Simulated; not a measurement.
**Si64BC63 defect cell: relaxing the atoms and single point**

The task, for Si64BC63 defect cell: 3 runs in a chain (relaxing the atoms and single point).

Program: an electronic-structure code. Level of theory: DFT PBE, scalar-relativistic, plane waves, PAW, and further levels as typed in the inputs. These are calculated values, not measurements.

2 further runs of the same task are left out: 2 for a known fault of the program.

**1. The structure to begin with**

It takes space group P3m1 (No. 156, trigonal). The conventional cell has a = 12.316 Å, b = 12.316 Å, c = 10.082 Å, α = 90.00°, β = 90.00°, γ = 120.00°. Si (site symmetry 3m) has 3 C at 1.89 Å and 1 B at 1.89 Å as nearest neighbours. Si (site symmetry 1) is surrounded by 4 C at 1.89 Å. Si (site symmetry m) has 4 C at 1.89 Å as nearest neighbours. B (site symmetry 3m) has 4 Si at 1.89 Å as nearest neighbours. C (site symmetry 1) has 4 Si at 1.89 Å as nearest neighbours. C (site symmetry m) is surrounded by 4 Si at 1.89 Å. Only part of the 40 independent sites is listed.

The input asks for a charge of -1 e on the cell.

As a file:

```cif
data_structure
_symmetry_space_group_name_H-M 'P 1'
_symmetry_Int_Tables_number 1
_cell_length_a 12.3160
_cell_length_b 12.3160
_cell_length_c 10.0820
_cell_angle_alpha 90.000
_cell_angle_beta 90.000
_cell_angle_gamma 120.000
_cell_volume 1324.39
loop_
_atom_site_label
_atom_site_type_symbol
_atom_site_fract_x
_atom_site_fract_y
_atom_site_fract_z
_atom_site_occupancy
Si1 Si 0.00000 0.00000 0.00000 1
Si2 Si 0.00000 0.25000 0.00000 1
Si3 Si 0.00000 0.50000 0.00000 1
Si4 Si 0.00000 0.75000 0.00000 1
Si5 Si 0.25000 0.00000 0.00000 1
Si6 Si 0.25000 0.25000 0.00000 1
Si7 Si 0.25000 0.50000 0.00000 1
Si8 Si 0.25000 0.75000 0.00000 1
Si9 Si 0.50000 0.00000 0.00000 1
Si10 Si 0.50000 0.25000 0.00000 1
Si11 Si 0.50000 0.50000 0.00000 1
Si12 Si 0.50000 0.75000 0.00000 1
Si13 Si 0.75000 0.00000 0.00000 1
Si14 Si 0.75000 0.25000 0.00000 1
Si15 Si 0.75000 0.50000 0.00000 1
Si16 Si 0.75000 0.75000 0.00000 1
B1 B 0.00000 0.00000 0.18750 1
C1 C 0.00000 0.25000 0.18750 1
C2 C 0.00000 0.50000 0.18750 1
C3 C 0.00000 0.75000 0.18750 1
C4 C 0.25000 0.00000 0.18750 1
C5 C 0.25000 0.25000 0.18750 1
C6 C 0.25000 0.50000 0.18750 1
C7 C 0.25000 0.75000 0.18750 1
C8 C 0.50000 0.00000 0.18750 1
C9 C 0.50000 0.25000 0.18750 1
C10 C 0.50000 0.50000 0.18750 1
C11 C 0.50000 0.75000 0.18750 1
C12 C 0.75000 0.00000 0.18750 1
C13 C 0.75000 0.25000 0.18750 1
C14 C 0.75000 0.50000 0.18750 1
C15 C 0.75000 0.75000 0.18750 1
Si17 Si 0.08333 0.16667 0.25000 1
Si18 Si 0.08333 0.41667 0.25000 1
Si19 Si 0.08333 0.66667 0.25000 1
Si20 Si 0.08333 0.91667 0.25000 1
Si21 Si 0.33333 0.16667 0.25000 1
Si22 Si 0.33333 0.41667 0.25000 1
Si23 Si 0.33333 0.66667 0.25000 1
Si24 Si 0.33333 0.91667 0.25000 1
Si25 Si 0.58333 0.16667 0.25000 1
Si26 Si 0.58333 0.41667 0.25000 1
Si27 Si 0.58333 0.66667 0.25000 1
Si28 Si 0.58333 0.91667 0.25000 1
Si29 Si 0.83333 0.16667 0.25000 1
Si30 Si 0.83333 0.41667 0.25000 1
Si31 Si 0.83333 0.66667 0.25000 1
Si32 Si 0.83333 0.91667 0.25000 1
C16 C 0.08333 0.16667 0.43750 1
C17 C 0.08333 0.41667 0.43750 1
C18 C 0.08333 0.66667 0.43750 1
C19 C 0.08333 0.91667 0.43750 1
C20 C 0.33333 0.16667 0.43750 1
C21 C 0.33333 0.41667 0.43750 1
C22 C 0.33333 0.66667 0.43750 1
C23 C 0.33333 0.91667 0.43750 1
C24 C 0.58333 0.16667 0.43750 1
C25 C 0.58333 0.41667 0.43750 1
C26 C 0.58333 0.66667 0.43750 1
C27 C 0.58333 0.91667 0.43750 1
C28 C 0.83333 0.16667 0.43750 1
C29 C 0.83333 0.41667 0.43750 1
C30 C 0.83333 0.66667 0.43750 1
C31 C 0.83333 0.91667 0.43750 1
Si33 Si 0.16667 0.08333 0.50000 1
Si34 Si 0.16667 0.33333 0.50000 1
Si35 Si 0.16667 0.58333 0.50000 1
Si36 Si 0.16667 0.83333 0.50000 1
Si37 Si 0.41667 0.08333 0.50000 1
Si38 Si 0.41667 0.33333 0.50000 1
Si39 Si 0.41667 0.58333 0.50000 1
Si40 Si 0.41667 0.83333 0.50000 1
Si41 Si 0.66667 0.08333 0.50000 1
Si42 Si 0.66667 0.33333 0.50000 1
Si43 Si 0.66667 0.58333 0.50000 1
Si44 Si 0.66667 0.83333 0.50000 1
Si45 Si 0.91667 0.08333 0.50000 1
Si46 Si 0.91667 0.33333 0.50000 1
Si47 Si 0.91667 0.58333 0.50000 1
Si48 Si 0.91667 0.83333 0.50000 1
C32 C 0.16667 0.08333 0.68750 1
C33 C 0.16667 0.33333 0.68750 1
C34 C 0.16667 0.58333 0.68750 1
C35 C 0.16667 0.83333 0.68750 1
C36 C 0.41667 0.08333 0.68750 1
C37 C 0.41667 0.33333 0.68750 1
C38 C 0.41667 0.58333 0.68750 1
C39 C 0.41667 0.83333 0.68750 1
C40 C 0.66667 0.08333 0.68750 1
C41 C 0.66667 0.33333 0.68750 1
C42 C 0.66667 0.58333 0.68750 1
C43 C 0.66667 0.83333 0.68750 1
C44 C 0.91667 0.08333 0.68750 1
C45 C 0.91667 0.33333 0.68750 1
C46 C 0.91667 0.58333 0.68750 1
C47 C 0.91667 0.83333 0.68750 1
Si49 Si 0.08333 0.16667 0.75000 1
Si50 Si 0.08333 0.41667 0.75000 1
Si51 Si 0.08333 0.66667 0.75000 1
Si52 Si 0.08333 0.91667 0.75000 1
Si53 Si 0.33333 0.16667 0.75000 1
Si54 Si 0.33333 0.41667 0.75000 1
Si55 Si 0.33333 0.66667 0.75000 1
Si56 Si 0.33333 0.91667 0.75000 1
Si57 Si 0.58333 0.16667 0.75000 1
Si58 Si 0.58333 0.41667 0.75000 1
Si59 Si 0.58333 0.66667 0.75000 1
Si60 Si 0.58333 0.91667 0.75000 1
Si61 Si 0.83333 0.16667 0.75000 1
Si62 Si 0.83333 0.41667 0.75000 1
Si63 Si 0.83333 0.66667 0.75000 1
Si64 Si 0.83333 0.91667 0.75000 1
C48 C 0.08333 0.16667 0.93750 1
C49 C 0.08333 0.41667 0.93750 1
C50 C 0.08333 0.66667 0.93750 1
C51 C 0.08333 0.91667 0.93750 1
C52 C 0.33333 0.16667 0.93750 1
C53 C 0.33333 0.41667 0.93750 1
C54 C 0.33333 0.66667 0.93750 1
C55 C 0.33333 0.91667 0.93750 1
C56 C 0.58333 0.16667 0.93750 1
C57 C 0.58333 0.41667 0.93750 1
C58 C 0.58333 0.66667 0.93750 1
C59 C 0.58333 0.91667 0.93750 1
C60 C 0.83333 0.16667 0.93750 1
C61 C 0.83333 0.41667 0.93750 1
C62 C 0.83333 0.66667 0.93750 1
C63 C 0.83333 0.91667 0.93750 1
```

**2. Relaxing the atoms: Si64BC63 defect cell, no spin, charge -1**

input.yaml reads:

```yaml
crystal:
  lattice:
    - [12.316, 0.0, 0.0]
    - [-6.158, 10.6659688732, 0.0]
    - [0.0, 0.0, 10.082]
  atoms:
    - { symbol: Si, position: [0.0, 0.0, 0.0] }
    - { symbol: Si, position: [0.0, 0.25, 0.0] }
    - { symbol: Si, position: [0.0, 0.5, 0.0] }
    - { symbol: Si, position: [0.0, 0.75, 0.0] }
    - { symbol: Si, position: [0.25, 0.0, 0.0] }
    - { symbol: Si, position: [0.25, 0.25, 0.0] }
    - { symbol: Si, position: [0.25, 0.5, 0.0] }
    - { symbol: Si, position: [0.25, 0.75, 0.0] }
    - { symbol: Si, position: [0.5, 0.0, 0.0] }
    - { symbol: Si, position: [0.5, 0.25, 0.0] }
    - { symbol: Si, position: [0.5, 0.5, 0.0] }
    - { symbol: Si, position: [0.5, 0.75, 0.0] }
    - { symbol: Si, position: [0.75, 0.0, 0.0] }
    - { symbol: Si, position: [0.75, 0.25, 0.0] }
    - { symbol: Si, position: [0.75, 0.5, 0.0] }
    - { symbol: Si, position: [0.75, 0.75, 0.0] }
    - { symbol: B, position: [0.0, 0.0, 0.1875] }
    - { symbol: C, position: [0.0, 0.25, 0.1875] }
    - { symbol: C, position: [0.0, 0.5, 0.1875] }
    - { symbol: C, position: [0.0, 0.75, 0.1875] }
    - { symbol: C, position: [0.25, 0.0, 0.1875] }
    - { symbol: C, position: [0.25, 0.25, 0.1875] }
    - { symbol: C, position: [0.25, 0.5, 0.1875] }
    - { symbol: C, position: [0.25, 0.75, 0.1875] }
    - { symbol: C, position: [0.5, 0.0, 0.1875] }
    - { symbol: C, position: [0.5, 0.25, 0.1875] }
    - { symbol: C, position: [0.5, 0.5, 0.1875] }
    - { symbol: C, position: [0.5, 0.75, 0.1875] }
    - { symbol: C, position: [0.75, 0.0, 0.1875] }
    - { symbol: C, position: [0.75, 0.25, 0.1875] }
    - { symbol: C, position: [0.75, 0.5, 0.1875] }
    - { symbol: C, position: [0.75, 0.75, 0.1875] }
    - { symbol: Si, position: [0.0833333332, 0.1666666668, 0.25] }
    - { symbol: Si, position: [0.0833333332, 0.4166666667, 0.25] }
    - { symbol: Si, position: [0.0833333332, 0.6666666668, 0.25] }
    - { symbol: Si, position: [0.0833333332, 0.9166666668, 0.25] }
    - { symbol: Si, position: [0.3333333333, 0.1666666668, 0.25] }
    - { symbol: Si, position: [0.3333333333, 0.4166666667, 0.25] }
    - { symbol: Si, position: [0.3333333333, 0.6666666668, 0.25] }
    - { symbol: Si, position: [0.3333333333, 0.9166666668, 0.25] }
    - { symbol: Si, position: [0.5833333332, 0.1666666668, 0.25] }
    - { symbol: Si, position: [0.5833333332, 0.4166666667, 0.25] }
    - { symbol: Si, position: [0.5833333332, 0.6666666668, 0.25] }
    - { symbol: Si, position: [0.5833333332, 0.9166666668, 0.25] }
    - { symbol: Si, position: [0.8333333332, 0.1666666668, 0.25] }
    - { symbol: Si, position: [0.8333333332, 0.4166666667, 0.25] }
    - { symbol: Si, position: [0.8333333332, 0.6666666668, 0.25] }
    - { symbol: Si, position: [0.8333333332, 0.9166666668, 0.25] }
    - { symbol: C, position: [0.0833333332, 0.1666666668, 0.4375] }
    - { symbol: C, position: [0.0833333332, 0.4166666667, 0.4375] }
    - { symbol: C, position: [0.0833333332, 0.6666666668, 0.4375] }
    - { symbol: C, position: [0.0833333332, 0.9166666668, 0.4375] }
    - { symbol: C, position: [0.3333333333, 0.1666666668, 0.4375] }
    - { symbol: C, position: [0.3333333333, 0.4166666667, 0.4375] }
    - { symbol: C, position: [0.3333333333, 0.6666666668, 0.4375] }
    - { symbol: C, position: [0.3333333333, 0.9166666668, 0.4375] }
    - { symbol: C, position: [0.5833333332, 0.1666666668, 0.4375] }
    - { symbol: C, position: [0.5833333332, 0.4166666667, 0.4375] }
    - { symbol: C, position: [0.5833333332, 0.6666666668, 0.4375] }
    - { symbol: C, position: [0.5833333332, 0.9166666668, 0.4375] }
    - { symbol: C, position: [0.8333333332, 0.1666666668, 0.4375] }
    - { symbol: C, position: [0.8333333332, 0.4166666667, 0.4375] }
    - { symbol: C, position: [0.8333333332, 0.6666666668, 0.4375] }
    - { symbol: C, position: [0.8333333332, 0.9166666668, 0.4375] }
    - { symbol: Si, position: [0.1666666668, 0.0833333332, 0.5] }
    - { symbol: Si, position: [0.1666666668, 0.3333333333, 0.5] }
    - { symbol: Si, position: [0.1666666668, 0.5833333332, 0.5] }
    - { symbol: Si, position: [0.1666666668, 0.8333333332, 0.5] }
    - { symbol: Si, position: [0.4166666667, 0.0833333332, 0.5] }
    - { symbol: Si, position: [0.4166666667, 0.3333333333, 0.5] }
    - { symbol: Si, position: [0.4166666667, 0.5833333332, 0.5] }
    - { symbol: Si, position: [0.4166666667, 0.8333333332, 0.5] }
    - { symbol: Si, position: [0.6666666668, 0.0833333332, 0.5] }
    - { symbol: Si, position: [0.6666666668, 0.3333333333, 0.5] }
    - { symbol: Si, position: [0.6666666668, 0.5833333332, 0.5] }
    - { symbol: Si, position: [0.6666666668, 0.8333333332, 0.5] }
    - { symbol: Si, position: [0.9166666668, 0.0833333332, 0.5] }
    - { symbol: Si, position: [0.9166666668, 0.3333333333, 0.5] }
    - { symbol: Si, position: [0.9166666668, 0.5833333332, 0.5] }
    - { symbol: Si, position: [0.9166666668, 0.8333333332, 0.5] }
    - { symbol: C, position: [0.1666666668, 0.0833333332, 0.6875] }
    - { symbol: C, position: [0.1666666668, 0.3333333333, 0.6875] }
    - { symbol: C, position: [0.1666666668, 0.5833333332, 0.6875] }
    - { symbol: C, position: [0.1666666668, 0.8333333332, 0.6875] }
    - { symbol: C, position: [0.4166666667, 0.0833333332, 0.6875] }
    - { symbol: C, position: [0.4166666667, 0.3333333333, 0.6875] }
    - { symbol: C, position: [0.4166666667, 0.5833333332, 0.6875] }
    - { symbol: C, position: [0.4166666667, 0.8333333332, 0.6875] }
    - { symbol: C, position: [0.6666666668, 0.0833333332, 0.6875] }
    - { symbol: C, position: [0.6666666668, 0.3333333333, 0.6875] }
    - { symbol: C, position: [0.6666666668, 0.5833333332, 0.6875] }
    - { symbol: C, position: [0.6666666668, 0.8333333332, 0.6875] }
    - { symbol: C, position: [0.9166666668, 0.0833333332, 0.6875] }
    - { symbol: C, position: [0.9166666668, 0.3333333333, 0.6875] }
    - { symbol: C, position: [0.9166666668, 0.5833333332, 0.6875] }
    - { symbol: C, position: [0.9166666668, 0.8333333332, 0.6875] }
    - { symbol: Si, position: [0.0833333332, 0.1666666668, 0.75] }
    - { symbol: Si, position: [0.0833333332, 0.4166666667, 0.75] }
    - { symbol: Si, position: [0.0833333332, 0.6666666668, 0.75] }
    - { symbol: Si, position: [0.0833333332, 0.9166666668, 0.75] }
    - { symbol: Si, position: [0.3333333333, 0.1666666668, 0.75] }
    - { symbol: Si, position: [0.3333333333, 0.4166666667, 0.75] }
    - { symbol: Si, position: [0.3333333333, 0.6666666668, 0.75] }
    - { symbol: Si, position: [0.3333333333, 0.9166666668, 0.75] }
    - { symbol: Si, position: [0.5833333332, 0.1666666668, 0.75] }
    - { symbol: Si, position: [0.5833333332, 0.4166666667, 0.75] }
    - { symbol: Si, position: [0.5833333332, 0.6666666668, 0.75] }
    - { symbol: Si, position: [0.5833333332, 0.9166666668, 0.75] }
    - { symbol: Si, position: [0.8333333332, 0.1666666668, 0.75] }
    - { symbol: Si, position: [0.8333333332, 0.4166666667, 0.75] }
    - { symbol: Si, position: [0.8333333332, 0.6666666668, 0.75] }
    - { symbol: Si, position: [0.8333333332, 0.9166666668, 0.75] }
    - { symbol: C, position: [0.0833333332, 0.1666666668, 0.9375] }
    - { symbol: C, position: [0.0833333332, 0.4166666667, 0.9375] }
    - { symbol: C, position: [0.0833333332, 0.6666666668, 0.9375] }
    - { symbol: C, position: [0.0833333332, 0.9166666668, 0.9375] }
    - { symbol: C, position: [0.3333333333, 0.1666666668, 0.9375] }
    - { symbol: C, position: [0.3333333333, 0.4166666667, 0.9375] }
    - { symbol: C, position: [0.3333333333, 0.6666666668, 0.9375] }
    - { symbol: C, position: [0.3333333333, 0.9166666668, 0.9375] }
    - { symbol: C, position: [0.5833333332, 0.1666666668, 0.9375] }
    - { symbol: C, position: [0.5833333332, 0.4166666667, 0.9375] }
    - { symbol: C, position: [0.5833333332, 0.6666666668, 0.9375] }
    - { symbol: C, position: [0.5833333332, 0.9166666668, 0.9375] }
    - { symbol: C, position: [0.8333333332, 0.1666666668, 0.9375] }
    - { symbol: C, position: [0.8333333332, 0.4166666667, 0.9375] }
    - { symbol: C, position: [0.8333333332, 0.6666666668, 0.9375] }
    - { symbol: C, position: [0.8333333332, 0.9166666668, 0.9375] }
total_charge: -1
scf:
  occupations: { method: fixed }
output:
  forces: true
  stress: false
  eigenvalues: true
  efg: {}
  charged_corrections: { epsilon: 10.0 }
hamiltonian:
  xc: pbe
kpoints:
  mp_grid: { grid: [1, 1, 1] }
basis:
  ecutwfc: 450
relax:
  f_tol: 0.02
  max_steps: 40
```

Command:

```
$ dft run input.yaml --threads 16 --pin off --max-ram 40960MiB --backend cpu --events-out ev --progress --plain --runs-dir out
```

What it wrote (excerpt; [...] marks lines left out):

```text
Warning: RAYON_NUM_THREADS=16 ignored (pool sized by the plan → 16); use --threads N
[...]
Pseudopotentials: kind: paw
Pseudopotential: Si, paw, valence charge 4, recommended cutoff 420 eV (normal), Si.paw
Pseudopotential: B, paw, valence charge 3, recommended cutoff 420 eV (normal), B.paw
Pseudopotential: C, paw, valence charge 4, recommended cutoff 420 eV (normal), C.paw
Functional definition: PBE
[...]
Crystal: 128 atoms, lattice volume = 1324.392 Å³
Basis set: ecut = 450 eV, 28679 PW (Γ), exchange–correlation on 180×180×144 points (8 copies of the dense FFT grid, shifted against one another)
Bands: 384, of which v1, the nominal top of the filled ones, is band 256 counted from 1 (255 counted from 0)
[...]
    - { symbol: C, position: [0.33333333333333354, 0.6666666666666667, 0.9371617184575811] }
    - { symbol: C, position: [0.333519024184611, 0.9166584564772778, 0.9372118823157793] }
    - { symbol: C, position: [0.5833359659088653, 0.1666719318177306, 0.9372233329409788] }
    - { symbol: C, position: [0.5833359659088653, 0.4166640340911348, 0.9372233329409788] }
    - { symbol: C, position: [0.5831394322926671, 0.6664809758153893, 0.9372118823157793] }
    - { symbol: C, position: [0.5831394322926671, 0.9166584564772778, 0.9372118823157793] }
    - { symbol: C, position: [0.8334045240884541, 0.16659547591154597, 0.9373745386305115] }
    - { symbol: C, position: [0.8333280681822695, 0.4166640340911348, 0.9372233329409788] }
    - { symbol: C, position: [0.8334045240884541, 0.6668090481769082, 0.9373745386305115] }
    - { symbol: C, position: [0.8319705572026351, 0.9159852786013176, 0.9342006856423101] }
```

Wall time 15 s (16 threads of Intel Xeon 6975P-C (Granite Rapids), shared host); peak memory 2.1 GiB.

Step by step:

| step | E - E(step 1) (eV/cell) | largest force component (eV/Å) |
| --- | --- | --- |
| 1 | 0.0000 | 0.7540 |
| 2 | -0.1588 | 0.2570 |
| 3 | -0.1917 | 0.0295 |
| 4 | -0.1921 | 0.0076 |

Step 1 is the start.

(Part 1 of 3 ends here.)
